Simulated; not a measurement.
# Rb2Ge5: a trial structure relaxed, part 3 of 4

The task: take a trial cell of Rb2Ge5 to zero force and stress.

DFT PBE, scalar-relativistic, plane waves, PAW. The steps go on from the part before.

## Step 4: Final relaxation

The end of the coarse run is made exact in the group found at a tolerance of 0.06 Å and reduced to its primitive cell.

The input, input.yaml:

```yaml
crystal:
  lattice:
    - [5.9614779276, 0.0, 0.0]
    - [-2.9807389638, 5.1627913294, 0.0]
    - [0.0, 0.0, 6.2937605131]
  atoms:
    - { symbol: Rb, position: [0.3333333333, 0.6666666667, 0.5] }
    - { symbol: Rb, position: [0.6666666667, 0.3333333333, 0.5] }
    - { symbol: Ge, position: [0.5, 0.0, 0.0] }
    - { symbol: Ge, position: [0.0, 0.5, 0.0] }
    - { symbol: Ge, position: [0.5, 0.5, 0.0] }
    - { symbol: Ge, position: [0.0, 0.0, 0.0] }
    - { symbol: Ge, position: [0.0, 0.0, 0.5] }
basis:
  ecutwfc: 420
kpoints:
  mp_grid: { grid: [9, 9, 6] }
hamiltonian:
  xc: pbe
scf:
  occupations: { method: gaussian, width: 0.1 }
output:
  forces: true
  stress: true
  eigenvalues: true
relax:
  adjacent_minimum: "off"
  f_tol: 0.01
  max_steps: 80
  cell: { stress_tol: 0.05 }
```

Started as:

```console
$ dft run input.yaml --threads 1 --pin off --max-ram 2048MiB --backend cpu --events-out ev --progress --plain --runs-dir out
```

The program printed:

```text
Warning: RAYON_NUM_THREADS=1 ignored (pool sized by the plan → 1); use --threads N
Engine: dft, x86_64-unknown-linux-gnu
Pseudopotentials: kind: paw
Pseudopotential: Rb, paw, valence charge 9, recommended cutoff 420 eV (normal), Rb.paw
Pseudopotential: Ge, paw, valence charge 14, recommended cutoff 420 eV (normal), Ge.paw
Functional definition: PBE
  parameter kappa = 0.804
  parameter beta = 0.06672455060314922
  exchange = pbe_x(kappa = kappa, mu = beta*pi^2/3)
  correlation = pbe_c(beta = beta)
Crystal: 7 atoms, lattice volume = 193.709 Å³
Basis set: ecut = 420 eV, 3825 PW (Γ), exchange–correlation on 80×80×90 points (8 copies of the dense FFT grid, shifted against one another)
Bands: 53, of which v1, the nominal top of the filled ones, is band 44 counted from 1 (43 counted from 0)
Symmetry: 24 space group operations
Space group: P6/mmm (ITA 191), of the structure as read, at distance tolerance 5.8e-5 Å
k-points: 48 of 486
Non-local potential: Rb, projectors of the file, l = 0: 3, l = 1: 2, l = 2: 2
Non-local potential: Ge, projectors of the file, l = 0: 2, l = 1: 2, l = 2: 3, l = 3: 1
PAW form: soft (Blöchl's): semilocal exchange-correlation on the pseudo side does not see the compensation charge
PAW one-centre angular grid: Rb, 110 points (default); XC on 64 Gauss nodes
PAW one-centre angular grid: Ge, 590 points (default); XC on 64 Gauss nodes
Initial density: superposition of atomic densities (neutral atoms: chi_scale 0, normalization atom), corrected by the library's trained network
Initial wavefunctions: pseudopotential atomic-orbital guess
Functional: x = pbe(κ = 0.804, μ = 0.2195149727645171), c = pbe(β = 0.06672455060314922)
SCF iter   1: F=—  HF=-28006.483920 eV  |F-HF|=—  |Δ(HF+E_count)|=         —  Δρ=3.15e-3  dr2=4.86e-2  ethr=1.77e-3  ⟨swp⟩=8.8  Hψ=9566  notcnv=0  defer=6
preconditioner: auto → Kerker (q_TF=auto, 2.392 Å⁻¹)  [metal: Δε(μ)=0.011 eV  Ē_g=9.315 eV  σ=0.100 eV  W_gap=0.06  n_scr=52 (ndim 8)  ℏωp=15.6 eV  f_vac=0.000  D(μ)=5.02/eV (n_scr^D=28)]
SCF iter   2: F=—  HF=-28006.475816 eV  |F-HF|=—  |Δ(HF+E_count)|=   8.10e-3  Δρ=1.86e-3  dr2=1.65e-2  ethr=5.52e-5  ⟨swp⟩=1.5  Hψ=3004  notcnv=0  defer=9
SCF iter   3: F=—  HF=-28006.472612 eV  |F-HF|=—  |Δ(HF+E_count)|=   3.20e-3  Δρ=5.05e-4  dr2=7.96e-4  ethr=1.88e-5  ⟨swp⟩=2.0  Hψ=2862  notcnv=0  defer=9
SCF iter   4: F=—  HF=-28006.472358 eV  |F-HF|=—  |Δ(HF+E_count)|=   2.54e-4  Δρ=2.13e-4  dr2=2.25e-4  ethr=9.04e-7  ⟨swp⟩=2.0  Hψ=4389  notcnv=0  defer=9
SCF iter   5: F=—  HF=-28006.472336 eV  |F-HF|=—  |Δ(HF+E_count)|=   2.21e-5  Δρ=1.02e-4  dr2=6.51e-5  ethr=2.56e-7  ⟨swp⟩=2.5  Hψ=4305  notcnv=0  defer=9
SCF iter   6: F=—  HF=-28006.472232 eV  |F-HF|=—  |Δ(HF+E_count)|=   1.04e-4  Δρ=3.50e-5  dr2=1.00e-5  ethr=7.40e-8  ⟨swp⟩=2.0  Hψ=2960  notcnv=0  defer=9
SCF iter   7: F=—  HF=-28006.472230 eV  |F-HF|=—  |Δ(HF+E_count)|=   1.19e-6  Δρ=2.79e-5  dr2=2.68e-6  ethr=1.14e-8  ⟨swp⟩=2.0  Hψ=3491  notcnv=0  defer=9
SCF iter   8: F=—  HF=-28006.472229 eV  |F-HF|=—  |Δ(HF+E_count)|=   1.71e-6  Δρ=9.05e-6  dr2=2.95e-7  ethr=3.05e-9  ⟨swp⟩=2.0  Hψ=4227  notcnv=0  defer=9
SCF iter   9: F=-28006.472229 eV  HF=-28006.472229 eV  |F-HF|=5.38e-10  |Δ(HF+E_count)|=   2.20e-8  Δρ=2.83e-6  dr2=1.98e-8  ethr=1.14e-10  ⟨swp⟩=10.5  Hψ=11228  notcnv=0
SCF 1 converged in 9 iterations: F = -28006.472229 eV  dr2 = 1.98e-8
relax step   1: F+E_penalty+E_count = -28006.47222872 eV  Δ(F+E_penalty+E_count) = +0.000e0 eV  max|allowed force component| = 2.220e-16 eV/Å  Δτ_max = 0.0000 Å  P = -0.161 GPa  Ω = 193.709 Å³  (9 SCF iters, dr2 threshold 1.00e-7 eV, accepted)
Crystal: 7 atoms, lattice volume = 192.876 Å³
Basis set: ecut = 420 eV, 3801 PW (Γ), exchange–correlation on 80×80×90 points (8 copies of the dense FFT grid, shifted against one another)
Initial density: handed on by an earlier stage of this run
Initial wavefunctions: those handed on with the density
iter 1 solved again at ethr=1.17e-7 eV; its pass at ethr=3.10e-3 eV (dr2=1.03e-4 eV) is discarded
SCF iter   1: F=—  HF=-28006.472986 eV  |F-HF|=—  |Δ(HF+E_count)|=         —  Δρ=1.09e-4  dr2=1.08e-4  ethr=1.17e-7  ⟨swp⟩=3.0  Hψ=10808  notcnv=0
preconditioner: auto → Kerker (q_TF=auto, 2.394 Å⁻¹)  [metal: Δε(μ)=0.008 eV  Ē_g=9.322 eV  σ=0.100 eV  W_gap=0.04  n_scr=52 (ndim 8)  ℏωp=15.6 eV  f_vac=0.000  D(μ)=5.01/eV (n_scr^D=28)]
SCF iter   2: F=—  HF=-28006.472968 eV  |F-HF|=—  |Δ(HF+E_count)|=   1.82e-5  Δρ=6.72e-5  dr2=4.28e-5  ethr=1.17e-7  ⟨swp⟩=1.2  Hψ=2555  notcnv=0
SCF iter   3: F=—  HF=-28006.472863 eV  |F-HF|=—  |Δ(HF+E_count)|=   1.05e-4  Δρ=2.88e-5  dr2=6.36e-6  ethr=4.86e-8  ⟨swp⟩=2.0  Hψ=4517  notcnv=0
SCF iter   4: F=—  HF=-28006.472861 eV  |F-HF|=—  |Δ(HF+E_count)|=   2.13e-6  Δρ=1.51e-5  dr2=1.48e-6  ethr=7.23e-9  ⟨swp⟩=2.0  Hψ=4567  notcnv=0
SCF iter   5: F=—  HF=-28006.472860 eV  |F-HF|=—  |Δ(HF+E_count)|=   4.82e-7  Δρ=5.53e-6  dr2=1.30e-7  ethr=1.68e-9  ⟨swp⟩=2.0  Hψ=3117  notcnv=0
SCF iter   6: F=-28006.472860 eV  HF=-28006.472860 eV  |F-HF|=9.23e-9  |Δ(HF+E_count)|=   1.42e-8  Δρ=1.96e-6  dr2=1.16e-8  ethr=1.07e-10  ⟨swp⟩=5.6  Hψ=10079  notcnv=0
SCF 2 converged in 6 iterations: F = -28006.472860 eV  dr2 = 1.16e-8
relax step   2: F+E_penalty+E_count = -28006.47286013 eV  Δ(F+E_penalty+E_count) = -6.314e-4 eV  max|allowed force component| = 2.220e-16 eV/Å  Δτ_max = 0.0000 Å  P = -0.037 GPa  Ω = 192.876 Å³  energy of the carried Pulay correction = +7.896e-5 eV  (6 SCF iters, dr2 threshold 9.44e-8 eV, accepted)
Crystal: 7 atoms, lattice volume = 192.529 Å³
Basis set: ecut = 420 eV, 3777 PW (Γ), exchange–correlation on 80×80×90 points (8 copies of the dense FFT grid, shifted against one another)
iter 1 solved again at ethr=7.51e-8 eV; its pass at ethr=3.10e-3 eV (dr2=6.61e-5 eV) is discarded
SCF iter   1: F=—  HF=-28006.473110 eV  |F-HF|=—  |Δ(HF+E_count)|=         —  Δρ=1.01e-4  dr2=7.24e-5  ethr=7.51e-8  ⟨swp⟩=3.0  Hψ=11127  notcnv=0
preconditioner: auto → Kerker (q_TF=auto, 2.395 Å⁻¹)  [metal: Δε(μ)=0.008 eV  Ē_g=9.324 eV  σ=0.100 eV  W_gap=0.04  n_scr=52 (ndim 8)  ℏωp=15.6 eV  f_vac=0.000  D(μ)=5.01/eV (n_scr^D=28)]
SCF iter   2: F=—  HF=-28006.472957 eV  |F-HF|=—  |Δ(HF+E_count)|=   1.53e-4  Δρ=4.63e-5  dr2=1.29e-5  ethr=7.51e-8  ⟨swp⟩=1.6  Hψ=2590  notcnv=0
SCF iter   3: F=—  HF=-28006.472994 eV  |F-HF|=—  |Δ(HF+E_count)|=   3.68e-5  Δρ=2.01e-5  dr2=2.27e-6  ethr=1.46e-8  ⟨swp⟩=2.0  Hψ=3372  notcnv=0
SCF iter   4: F=—  HF=-28006.472993 eV  |F-HF|=—  |Δ(HF+E_count)|=   5.13e-7  Δρ=9.62e-6  dr2=5.23e-7  ethr=2.58e-9  ⟨swp⟩=2.0  Hψ=4022  notcnv=0
SCF iter   5: F=—  HF=-28006.472993 eV  |F-HF|=—  |Δ(HF+E_count)|=   1.50e-7  Δρ=3.77e-6  dr2=5.50e-8  ethr=5.94e-10  ⟨swp⟩=2.1  Hψ=4296  notcnv=0
SCF iter   6: F=-28006.472993 eV  HF=-28006.472993 eV  |F-HF|=1.27e-8  |Δ(HF+E_count)|=  9.06e-10  Δρ=1.66e-6  dr2=7.85e-9  ethr=2.21e-11  ⟨swp⟩=4.9  Hψ=9252  notcnv=0
SCF 3 converged in 6 iterations: F = -28006.472993 eV  dr2 = 7.85e-9
relax step   3: F+E_penalty+E_count = -28006.47299322 eV  Δ(F+E_penalty+E_count) = -1.331e-4 eV  max|allowed force component| = 3.701e-17 eV/Å  Δτ_max = 0.0000 Å  P = +0.004 GPa  Ω = 192.529 Å³  energy of the carried Pulay correction = +1.114e-4 eV  (6 SCF iters, dr2 threshold 1.95e-8 eV, accepted)
Initial wavefunctions: pseudopotential atomic-orbital guess (no wavefunctions were taken with the density)
iter 1 solved again at ethr=2.74e-7 eV; its pass at ethr=3.10e-3 eV (dr2=2.41e-4 eV) is discarded
SCF iter   1: F=—  HF=-28006.472989 eV  |F-HF|=—  |Δ(HF+E_count)|=         —  Δρ=3.56e-6  dr2=1.14e-8  ethr=2.74e-7  ⟨swp⟩=3.1  Hψ=15602  notcnv=0
eigensolver tolerance schedule: the retry pair's looser diagonalisation over-reported the residual by 21038.46 of it (diagonalisation noise at an unbounded share of the residual, at the tolerance the schedule requests for it); recorded, not acted on — ethr = c·dr2/N_el stays at c = 1.0e-1
SCF iter   2: F=—  HF=-28006.472885 eV  |F-HF|=—  |Δ(HF+E_count)|=   1.04e-4  Δρ=2.74e-6  dr2=1.14e-8  ethr=1.30e-11  ⟨swp⟩=4.0  Hψ=7475  notcnv=0
SCF iter   3: F=—  HF=-28006.472885 eV  |F-HF|=—  |Δ(HF+E_count)|=   2.78e-9  Δρ=1.36e-6  dr2=4.35e-9  ethr=1.29e-11  ⟨swp⟩=2.6  Hψ=4388  notcnv=0
SCF iter   4: F=—  HF=-28006.472885 eV  |F-HF|=—  |Δ(HF+E_count)|=  2.76e-10  Δρ=3.50e-7  dr2=7.36e-10  ethr=4.94e-12  ⟨swp⟩=2.0  Hψ=3369  notcnv=0
SCF iter   5: F=—  HF=-28006.472885 eV  |F-HF|=—  |Δ(HF+E_count)|=  6.55e-11  Δρ=2.07e-7  dr2=2.87e-10  ethr=1.00e-12  ⟨swp⟩=2.4  Hψ=4515  notcnv=0
SCF iter   6: F=-28006.472885 eV  HF=-28006.472885 eV  |F-HF|=7.28e-11  |Δ(HF+E_count)|=  7.28e-11  Δρ=1.25e-7  dr2=4.44e-11  ethr=1.00e-12  ⟨swp⟩=3.6  Hψ=11820  notcnv=0
SCF 4 converged in 6 iterations: F = -28006.472885 eV  dr2 = 4.44e-11
relax step   4: F+E_penalty+E_count = -28006.47288514 eV  Δ(F+E_penalty+E_count) = +1.081e-4 eV  max|allowed force component| = 3.701e-17 eV/Å  Δτ_max = 0.0000 Å  P = +0.004 GPa  Ω = 192.529 Å³  stress off target by 1.67e-2 GPa  SCF on the basis re-selected at this cell (its energy is not comparable with the rows above)  (6 SCF iters)
basis re-selected at this cell: Δ(F+E_penalty+E_count) = +1.081e-4 eV, ΔP = +0.000 GPa vs the last step (what re-selecting the basis moved, of the pressure what is left beyond the Pulay correction that the steps carried, after the strain that the cell walked since its last selection, with what the two solves' SCF thresholds leave and, on support functions, any second-order correction that the steps lacked; it is no measure of the basis error at this ecutwfc). This SCF's stress stands 1.67e-2 GPa from its target on what of the cell is left free (relax.cell.stress_tol is 5.00e-2 GPa) and its largest allowed force component is 3.70e-17 eV/Å (relax.f_tol is 1.00e-2 eV/Å): within both
SCF converged after 6 iterations
Free energy (F): -28006.472885 eV
Harris-Foulkes:  -28006.472885 eV  (|F-HF|=7.28e-11)
Internal energy: -28006.447832 eV  (E = F + TS)
E sigma→0 (E₀):  -28006.460359 eV
Entropy (-TS):   -0.025053 eV (-3.579 meV/atom)
Fermi energy:    7.366023 eV
--- Per-component energies (eV) ---
  E_band       = -930.367482
  E_kinetic    = 932.804032
  E_local      = -13915.628344  (includes V_loc(G=0)·N_el)
  E_nonlocal   = 2420.432057
  E_hartree    = 5913.188582
  E_xc         = -635.590432
  E_vxc        = -591.518291  (∫ρ·V_xc dr)
  E_paw        = -15315.831111  (= ΣΔE_a)
  E_vpaw       = -1602.835768  (= ΣTr[D̂ρ^β])
  E_aug_tail   = 0.001562  (compensation charges beyond the density's cutoff)
  E_ewald      = -7405.824177
  E_smearing   = -0.025053  (= −TS)
  E_closure    = 0.000000  (closes the sum)
  Σ components = -28006.472885   (vs F -28006.472885, Δ=0.00e0)
--- Forces (eV/Å), atoms counted from 1 ---
  atom   1  Rb     0.00000000     0.00000000    -0.00000000
  atom   2  Rb     0.00000000    -0.00000000     0.00000000
  atom   3  Ge     0.00000000     0.00000000    -0.00000000
  atom   4  Ge     0.00000000     0.00000000     0.00000000
  atom   5  Ge     0.00000000    -0.00000000    -0.00000000
  atom   6  Ge     0.00000000    -0.00000000     0.00000000
  atom   7  Ge    -0.00000000     0.00000000     0.00000000
  max |Σ_I F_I| component: 8.73e-29 eV/Å
--- Stress (GPa, compression-positive) ---
        0.015089      -0.000000      -0.000000
       -0.000000       0.015089      -0.000000
       -0.000000      -0.000000      -0.016704
  P = ⅓ Tr σ = 0.0045 GPa (0.045 kbar)
--- Band table (eV; the first three rows and the last of 48) ---
  k-point 0: bands = ["-20.1378", "-19.9264", "-17.4089", "-17.4089", "-17.3971", "-17.3687", "-17.3687", "-17.3526", "-17.3462", "-17.3462", "-17.3211", "-17.3028", "-17.3028", "-17.3017", "-17.2881", "-17.2811", "-17.2811", "-17.2791", "-17.2791", "-17.2580", "-17.2580", "-17.2476", "-17.0964", "-17.0722", "-17.0722", "-17.0133", "-17.0133", "-4.7059", "-4.7059", "-4.3754", "-4.0155", "-3.8901", "-3.8901", "-3.5552", "-0.4095", "1.0043", "1.0043", "1.4070", "3.4362", "3.5470", "3.5470", "4.3004", "7.3480", "7.3480", "7.4130", "7.7434", "7.7434", "10.4834", "10.9528", "10.9528", "12.1657", "12.1657", "12.1961"]
  k-point 1: bands = ["-20.1377", "-19.9264", "-17.4089", "-17.4089", "-17.3967", "-17.3687", "-17.3687", "-17.3525", "-17.3462", "-17.3462", "-17.3210", "-17.3028", "-17.3028", "-17.3015", "-17.2881", "-17.2811", "-17.2811", "-17.2791", "-17.2791", "-17.2580", "-17.2580", "-17.2476", "-17.0972", "-17.0723", "-17.0723", "-17.0133", "-17.0133", "-4.7039", "-4.7039", "-4.4875", "-4.0226", "-3.8894", "-3.8894", "-3.3911", "-0.4057", "0.9814", "0.9814", "1.2349", "3.4970", "3.5574", "3.5574", "4.5689", "7.2180", "7.2180", "7.2286", "7.8877", "7.8877", "10.8785", "11.3395", "11.3395", "11.6837", "12.1321", "12.1321"]
  k-point 2: bands = ["-20.1374", "-19.9265", "-17.4089", "-17.4089", "-17.3959", "-17.3685", "-17.3685", "-17.3524", "-17.3462", "-17.3462", "-17.3206", "-17.3028", "-17.3028", "-17.3011", "-17.2881", "-17.2811", "-17.2811", "-17.2791", "-17.2791", "-17.2580", "-17.2580", "-17.2476", "-17.0987", "-17.0725", "-17.0725", "-17.0133", "-17.0133", "-4.6998", "-4.6998", "-4.6472", "-4.0367", "-3.8880", "-3.8880", "-3.1159", "-0.4348", "0.9366", "0.9366", "0.9964", "3.5790", "3.5790", "3.6241", "4.8711", "6.9939", "6.9939", "7.3996", "8.2129", "8.2129", "10.0905", "11.5045", "11.5564", "12.0295", "12.0295", "12.2127"]
  k-point 47: bands = ["-20.0331", "-20.0331", "-17.3885", "-17.3885", "-17.3737", "-17.3640", "-17.3640", "-17.3388", "-17.3207", "-17.3207", "-17.3096", "-17.3096", "-17.3050", "-17.3050", "-17.3037", "-17.2969", "-17.2919", "-17.2919", "-17.2841", "-17.2822", "-17.2822", "-17.2737", "-17.0999", "-17.0726", "-17.0726", "-17.0129", "-17.0129", "-4.9313", "-4.3114", "-4.3114", "-4.3105", "-4.3105", "-3.6975", "-1.7121", "-1.4375", "-1.4375", "-0.1460", "1.8638", "5.5052", "5.5052", "5.6076", "5.6076", "7.3022", "7.8705", "7.8705", "7.9339", "8.9082", "8.9082", "9.0000", "9.4463", "10.7133", "10.9240", "10.9240"]
--- Relaxed structure (3 steps of the walk, 3 accepted, 1 SCFs on fresh bases) ---
  F+E_penalty+E_count = -28006.47288514 eV   max|allowed force component| = 3.701e-17 eV/Å   (the final SCF, on the basis selected at the relaxed cell)
  cell:  # Å, volume = 192.5290 Å³
    - [5.953783655767193, 0.0, 0.0]
    - [-2.9768918278835965, 5.156127894530975, 0.0]
    - [0.0, 0.0, 6.271617047502636]
  atoms:
    - { symbol: Rb, position: [0.33333333333333326, 0.6666666666666666, 0.5000000000000001] }
    - { symbol: Rb, position: [0.6666666666666667, 0.3333333333333333, 0.5000000000000001] }
    - { symbol: Ge, position: [0.5, -4.90725815691748e-35, 0.0] }
    - { symbol: Ge, position: [0.0, 0.5, 0.0] }
    - { symbol: Ge, position: [0.5, 0.5, 0.0] }
    - { symbol: Ge, position: [2.1550733943045786e-35, -2.420321896398215e-35, 0.0] }
    - { symbol: Ge, position: [2.657099033993606e-36, -1.4877207987034904e-35, 0.5000000000000001] }
```

It took 57 s on 1 thread of Intel Xeon 6975P-C (Granite Rapids), shared host; peak memory 0.69 GiB.

Relaxation path:

| step | energy from step 1 (eV/cell) | largest force component (eV/Å) | pressure (GPa) | volume (Å³) |
| --- | --- | --- | --- | --- |
| 1 | 0.0000 | 0.0000 | -0.16 | 193.71 |
| 2 | -0.0006 | 0.0000 | -0.04 | 192.88 |
| 3 | -0.0008 | 0.0000 | 0.00 | 192.53 |
| 4 | -0.0007 | 0.0000 | 0.00 | 192.53 |

Step 1 is the start. Step 4 repeats the geometry before it on a plane-wave basis chosen anew for that cell, so its energy need not be comparable with the rows above.

|  | before | after | change |
| --- | --- | --- | --- |
| a (Å) | 5.961 | 5.954 | -0.1 % |
| b (Å) | 5.961 | 5.954 | -0.1 % |
| c (Å) | 6.294 | 6.272 | -0.4 % |
| volume (Å³/atom) | 27.67 | 27.50 | -0.6 % |
| shortest distance (Å) | 2.981 | 2.977 | -0.1 % |
| space group (0.01 Å) | P6/mmm | P6/mmm | same |

The run keeps the 24 symmetry operations of the start, so it could not have lowered the symmetry.

(Continued in part 4 of 4.)
